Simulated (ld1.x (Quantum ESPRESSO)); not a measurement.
# Tantalum: generating and testing an ultrasoft potential

Aim: build the potential from the settings below, then test how well it stands in for the atom: other configurations, scattering, ghost states and the plane-wave cutoff that it needs.

Method: ld1.x (Quantum ESPRESSO) 7.5, PBEsol, scalar-relativistic.

## (1) Settings

Typed settings, in words:

```
element                 : tantalum (Ta, Z = 73)
type                    : ultrasoft
frozen core             : [Kr] 4d10 4f14
valence charge          : 13
reference configuration : 5s2 5p6 5d3 6s1.5 6p0 (charge +0.5)
partial waves           : 5s (bound): rcut 1.60, rcutus 1.70 bohr; 6s (bound): rcut 1.60, rcutus 1.70 bohr; 5p (bound): rcut 1.70, rcutus 2.00 bohr; 6p (bound, empty): rcut 1.70, rcutus 2.00 bohr; 5d (bound): rcut 1.70, rcutus 1.90 bohr; 5d channel at 1.55 Ry: rcut 1.70, rcutus 1.90 bohr
local potential         : all-electron potential smoothed inside 1.75 bohr (lloc = -1)
core correction         : a·sin(br)/r model core inside 0.95 bohr
augmentation charge     : PSQ, inside the norm-conserving radii
```

An earlier all-electron run gives the scale for the radii.

All-electron outer shells of the reference configuration (PBEsol, scalar-relativistic, ld1.x):

```csv
shell,level (eV),outermost node (bohr),outermost maximum (bohr)
4d,-225.49,0.22,0.46
5s,-76.49,0.54,0.98
5p,-42.88,0.58,1.13
4f,-28.19,–,0.44
6s,-8.48,1.32,2.71
5d,-6.95,0.65,1.58
6p,-3.87,1.59,3.61
```

## (2) The generation run

Input file Ta.in:

```
 &input
   title='Ta', zed=73., rel=1, dft='PBESOL', iswitch=3,
   config='[Xe] 4f14 5d3 6s1.5 6p0',
   nld=3, rlderiv=2.20, eminld=-8.0, emaxld=5.0, deld=0.04
 /
 &inputp
   pseudotype=3, tm=.true., lloc=-1, rcloc=1.75,
   nlcc=.true., rcore=0.95,
   which_augfun='PSQ', rmatch_augfun_nc=.true.,
   file_pseudopw='Ta.UPF', file_wfcaegen='ae.wfc', file_wfcncgen='nc.wfc', file_beta='beta', file_chi='chi', file_wfcusgen='us.wfc'
 /
6
5S  1  0   2.00   0.00  1.60  1.70  0.0
6S  2  0   1.50   0.00  1.60  1.70  0.0
5P  2  1   6.00   0.00  1.70  2.00  0.0
6P  3  1   0.00   0.00  1.70  2.00  0.0
5D  3  2   3.00   0.00  1.70  1.90  0.0
5D  3  2   0.00   1.55  1.70  1.90  0.0
 &test
   configts(1)='5s2 5p6 5d3 6s1.5 6p0'
 /
```

Run with:

```console
$ ld1.x < Ta.in > Ta.out
```

What the program wrote to Ta.out (without the banner and most projector matrices):

```text
     Program LD1 v.7.5
     --------------------------- All-electron run ----------------------------

     Ta
     scalar relativistic calculation

     atomic number is 73.00
     dft =PBESOL   lsd =0 sic =0 latt =0  beta=0.20 tr2=1.0E-14
     Exchange-correlation= PBESOL
                           (   1   4  10   8   0   0   0)
     mesh =1273 r(mesh) = 100.43799 a.u. xmin = -7.00 dx = 0.01250
     1 Ry =  13.60569312 eV, c = 137.03599908

     n l     nl                  e(Ry)          e(Ha)          e(eV)
     1 0     1S 1( 2.00)     -4950.1615     -2475.0807    -67350.3782
     2 0     2S 1( 2.00)      -850.7182      -425.3591    -11574.6112
     2 1     2P 1( 6.00)      -745.5874      -372.7937    -10144.2339
     3 0     3S 1( 2.00)      -195.0638       -97.5319     -2653.9789
     3 1     3P 1( 6.00)      -163.8013       -81.9007     -2228.6307
     4 0     4S 1( 2.00)       -39.9488       -19.9744      -543.5307
     4 1     4P 1( 6.00)       -29.6936       -14.8468      -404.0016
     3 2     3D 1(10.00)      -127.3222       -63.6611     -1732.3067
     5 0     5S 1( 2.00)        -5.6217        -2.8109       -76.4872
     5 1     5P 1( 6.00)        -3.1519        -1.5760       -42.8839
     4 2     4D 1(10.00)       -16.5729        -8.2865      -225.4861
     4 3     4F 1(14.00)        -2.0716        -1.0358       -28.1857
     5 2     5D 1( 3.00)        -0.5107        -0.2553        -6.9479
     6 0     6S 1( 1.50)        -0.6232        -0.3116        -8.4796
     6 1     6P 1( 0.00)        -0.2846        -0.1423        -3.8718

     final scf error:  2.9E-15 reached in  31 iterations

     Etot =  -31199.566513 Ry,  -15599.783256 Ha, -424491.727540 eV

     Ekin =   34282.930394 Ry,   17141.465197 Ha,  466443.030301 eV
     Encl =  -77051.264960 Ry,  -38525.632480 Ha,-1048335.865778 eV
     Eh   =   12189.468549 Ry,    6094.734275 Ha,  165846.168415 eV
     Exc  =    -620.700497 Ry,    -310.350248 Ha,   -8445.060478 eV

     normalization and overlap integrals

     s(1S/1S) =  1.000000  <r> =   0.0187  <r2> =    0.0005  r(max) =   0.0116
     s(2S/2S) =  1.000000  <r> =   0.0790  <r2> =    0.0074  r(max) =   0.0670
     s(2P/2P) =  1.000000  <r> =   0.0706  <r2> =    0.0061  r(max) =   0.0549
     s(3S/3S) =  1.000000  <r> =   0.2049  <r2> =    0.0480  r(max) =   0.1891
     s(3P/3P) =  1.000000  <r> =   0.2049  <r2> =    0.0487  r(max) =   0.1868
     s(4S/4S) =  1.000000  <r> =   0.4588  <r2> =    0.2377  r(max) =   0.4315
     s(4P/4P) =  1.000000  <r> =   0.4878  <r2> =    0.2708  r(max) =   0.4480
     s(3D/3D) =  1.000000  <r> =   0.1857  <r2> =    0.0404  r(max) =   0.1510
     s(5S/5S) =  1.000000  <r> =   1.1000  <r2> =    1.3611  r(max) =   0.9847
     s(5P/5P) =  1.000000  <r> =   1.2941  <r2> =    1.9029  r(max) =   1.1298
     s(4D/4D) =  1.000000  <r> =   0.5232  <r2> =    0.3175  r(max) =   0.4593
     s(4F/4F) =  1.000000  <r> =   0.6395  <r2> =    0.5212  r(max) =   0.4424
     s(5D/5D) =  1.000000  <r> =   2.1702  <r2> =    5.7206  r(max) =   1.5833
     s(6S/6S) =  1.000000  <r> =   3.1633  <r2> =   11.3337  r(max) =   2.7102
     s(6P/6P) =  1.000000  <r> =   4.3440  <r2> =   21.6088  r(max) =   3.6130

     ------------------------ End of All-electron run ------------------------

     --------------------- Generating US pseudopotential ---------------------

      Generating local potential from pseudized AE potential:
      Matching radius rcloc =   1.7500

      Local pseudo, rcloc= 1.750 Estimated cut-off energy=     8.08 Ry

      Computing core charge for nlcc:

       r > 0.96 : true rho core
       r < 0.96 : rho core = a sin(br)/r    a=  21.32  b=   2.77

      Integrated core pseudo-charge :  10.23
      Wfc-us  5S rcutus= 1.707  Estimated cut-off energy=    18.80 Ry
      Wfc-us  6S rcutus= 1.707  Estimated cut-off energy=    37.53 Ry
      Wfc-us  5P rcutus= 1.983  Estimated cut-off energy=    21.62 Ry
      Wfc-us  6P rcutus= 1.983  Estimated cut-off energy=    39.68 Ry
      Wfc-us  5D rcutus= 1.886  Estimated cut-off energy=    31.72 Ry
      Wfc-us  5D rcutus= 1.886  Estimated cut-off energy=    40.63 Ry

     Q pseudized with Bessel functions
     Expected ecutrho=     145.7968 due to l1=  2   l2=  2

     ------------------- End of pseudopotential generation -------------------

     [... the all-electron block is printed once more ...]


     Computing logarithmic derivative in   2.20518
     Computing logarithmic derivative in   2.20518
     Computing the partial wave expansion
     R is outside the sphere for l=    0 j= 0.00
     R is outside the sphere for l=    0 j= 0.00
     R is outside the sphere for l=    1 j= 0.00
     R is outside the sphere for l=    1 j= 0.00
     R is outside the sphere for l=    2 j= 0.00
     R is outside the sphere for l=    2 j= 0.00

     ---------------------- Testing the pseudopotential ----------------------

     Ta
     scalar relativistic calculation

     atomic number is 73.00   valence charge is 13.00
     dft =PBESOL   lsd =0 sic =0 latt =0  beta=0.20 tr2=1.0E-14
     mesh =1273 r(mesh) = 100.43799 xmin = -7.00 dx = 0.01250

     n l     nl             e AE (Ry)        e PS (Ry)    De AE-PS (Ry)
     1 0     5S   1( 2.00)       -5.62171       -5.62129       -0.00042
     2 1     5P   1( 6.00)       -3.15191       -3.15165       -0.00026
     3 2     5D   1( 3.00)       -0.51066       -0.51066       -0.00000
     2 0     6S   1( 1.50)       -0.62324       -0.62317       -0.00006
     3 1     6P   1( 0.00)       -0.28457       -0.28464        0.00007

     eps = 9.2E-15  iter =  9

     Etot =  -31199.566513 Ry,  -15599.783256 Ha, -424491.727540 eV
     Etotps =  -137.734972 Ry,     -68.867486 Ha,   -1873.979764 eV

     Ekin =      38.680777 Ry,      19.340388 Ha,     526.278777 eV
     Encl =    -230.957703 Ry,    -115.478851 Ha,   -3142.339626 eV
     Ehrt =      88.077756 Ry,      44.038878 Ha,    1198.358918 eV
     Ecxc =     -37.241534 Ry,     -18.620767 Ha,    -506.696877 eV
     (Ecc =     -19.464141 Ry,      -9.732071 Ha,    -264.823134 eV)
     Epseu=       3.705731 Ry,       1.852866 Ha,      50.419044 eV

     ---------------------- End of pseudopotential test ----------------------
```

It took 2.9 s on 1 thread of Neoverse-V1, shared host. (Generation and the later configuration tests together.)

Partial waves on a coarse radial grid (AE all-electron, PS pseudo):

```csv
r (bohr),5s AE,5s PS
0.100,0.1237,0.2765
0.200,0.2294,0.5399
0.300,-0.4588,0.7783
0.400,-0.5775,0.9815
0.500,-0.2104,1.1415
0.600,0.2814,1.2539
0.700,0.6938,1.3171
0.800,0.9644,1.3327
0.900,1.1003,1.3056
1.000,1.1322,1.2424
1.100,1.0935,1.1517
1.200,1.0122,1.0428
1.300,0.9090,0.9247
1.400,0.7983,0.8056
1.500,0.6894,0.6919
1.600,0.5875,0.5879
1.700,0.4955,0.4955
1.800,0.4144,0.4144
1.900,0.3442,0.3442
2.000,0.2844,0.2844
2.100,0.2338,0.2338
2.200,0.1915,0.1915
2.300,0.1564,0.1564
2.400,0.1273,0.1273
2.500,0.1034,0.1034
2.600,0.0838,0.0838
```

[end of part 1 of 2]
